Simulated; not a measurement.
# MgCl2 (SMILES [Cl][Mg][Cl]): revPBE/STO-3G

What is the electronic atomisation energy of MgCl2 at revPBE/STO-3G? 

The results are computed with an electronic-structure code.

46 further runs of the same task are left out: 11 that didn't finish, 35 set aside as unsound or not needed.

## 1. The system as given

MgCl2 has 3 atoms, charge 0, and is taken as a singlet. SMILES: `[Cl][Mg][Cl]`. The coordinates come from a PBE0-D4/def2-TZVP relaxation.

Bond lengths: Cl1–Mg2 2.169 Å, Mg2–Cl3 2.169 Å. Angles: Cl1–Mg2–Cl3 179.9°.

## 2. A single-point energy at revPBE/STO-3G

Input file input.yaml:

```yaml
crystal:
  periodic: [false, false, false]
  atoms:
    - {symbol: Cl, position_ang: [0.464200, 2.042800, 0.469200]}
    - {symbol: Mg, position_ang: [-0.005100, -0.021200, -0.004700]}
    - {symbol: Cl, position_ang: [-0.470100, -2.086400, -0.477600]}
basis:
  gaussian: {orbitals: STO-3G}
hamiltonian: {xc: {name: revPBE}}
accuracy: high
```

The run is started by

```sh
$ dft run input.yaml --threads 1 --pin off --max-ram 2610MiB --events-out events.jsonl --progress --plain --runs-dir runs
```

Standard output:

```text
Warning: RAYON_NUM_THREADS=1 ignored (pool sized by the plan → 1); use --threads N
Functional definition: revPBE
  name "revPBE"
  parameter kappa = 1.245
  parameter beta = 0.06672455060314922
  exchange = pbe_x(kappa = kappa, mu = beta*pi^2/3)
  correlation = pbe_c(beta = beta)
460 factors; integrals over basis functions are off by at most 5.3e-9 eV
mean field evaluation 1: about -30144.8204 eV, gradient 2.8e1 eV
mean field evaluation 2: about -30142.8040 eV, gradient 3.8e1 eV
mean field evaluation 4: about -30148.0722 eV, gradient 3.0e-1 eV
mean field evaluation 8: about -30148.0627 eV, gradient 2.0e-3 eV
mean field evaluation 16: about -30148.0627 eV, gradient 2.9e-9 eV
mean field -30148.06272408 eV, -1107.9208700190 hartree, gradient 2.9e-9 eV, S^2 0.000000; 0 other end points of the search recorded, 0 dependent functions left out
reference -30148.06272617 eV, -1107.9208700958 hartree; 23, 23 occupied and 4, 4 virtual orbitals, 460 factors
Total energy: -30148.06272617 eV, -1107.9208700958 hartree
```

Wall time 1.4 s (1 thread of Arm Neoverse V1, shared host); peak memory 0.1 GiB.

## 3. The Cl atom, same level

Input file job.yaml:

```yaml
crystal:
  periodic: [false, false, false]
  atoms:
    - {symbol: Cl, position_ang: [0.000000, 0.000000, 0.000000]}
basis:
  gaussian: {orbitals: STO-3G}
magnetization: {spin_polarized: true, initial_magnetization: 1}
hamiltonian: {xc: {name: revPBE}}
accuracy: high
```

Run the same way, it converges to -455.03639 Eh (log not shown).

## 4. The Mg atom, same level

Input file input.yaml:

```yaml
crystal:
  periodic: [false, false, false]
  atoms:
    - {symbol: Mg, position_ang: [0.000000, 0.000000, 0.000000]}
basis:
  gaussian:
    orbitals: STO-3G
accuracy: high
hamiltonian:
  xc: {name: revPBE}
```

The run is started by

```sh
$ dft run input.yaml --threads 1 --pin off --max-ram 2610MiB --events-out events.jsonl --progress --plain --runs-dir runs
```

Standard output (excerpt; [...] marks lines left out):

```text
Warning: RAYON_NUM_THREADS=1 ignored (pool sized by the plan → 1); use --threads N
[... 6 set-up lines as earlier in the session ...]
42 factors; integrals over basis functions are off by at most 3.5e-9 eV
mean field evaluation 1: about -5371.5484 eV, gradient 3.7e0 eV
mean field evaluation 2: about -5371.5657 eV, gradient 1.9e0 eV
mean field evaluation 4: about -5371.5721 eV, gradient 3.0e-4 eV
mean field evaluation 8: about -5371.5721 eV, gradient 1.3e-7 eV
mean field -5371.57209878 eV, -197.4016336478 hartree, gradient 1.4e-8 eV, S^2 0.000000; 0 other end points of the search recorded, 0 dependent functions left out
reference -5371.57210041 eV, -197.4016337078 hartree; 6, 6 occupied and 3, 3 virtual orbitals, 42 factors
Total energy: -5371.57210041 eV, -197.4016337078 hartree
```

Run time: 0.24 s. Hardware: 1 thread of Arm Neoverse V1, shared host.

## 5. What came out

At revPBE/STO-3G:

| quantity | value |
| --- | --- |
| molecule: total energy | -1107.92087 Eh |
| Cl atom: total energy | -455.03639 Eh |
| Cl atom: ⟨S²⟩ | 0.750 |
| Mg atom: total energy | -197.40163 Eh |
| electronic atomisation energy | 12.148 eV |

In words: Taking the molecule apart into free atoms costs 12.15 eV (1172 kJ/mol), before zero-point energy and without spin-orbit coupling. In a minimal basis such a difference can be off by several eV, whatever the method.
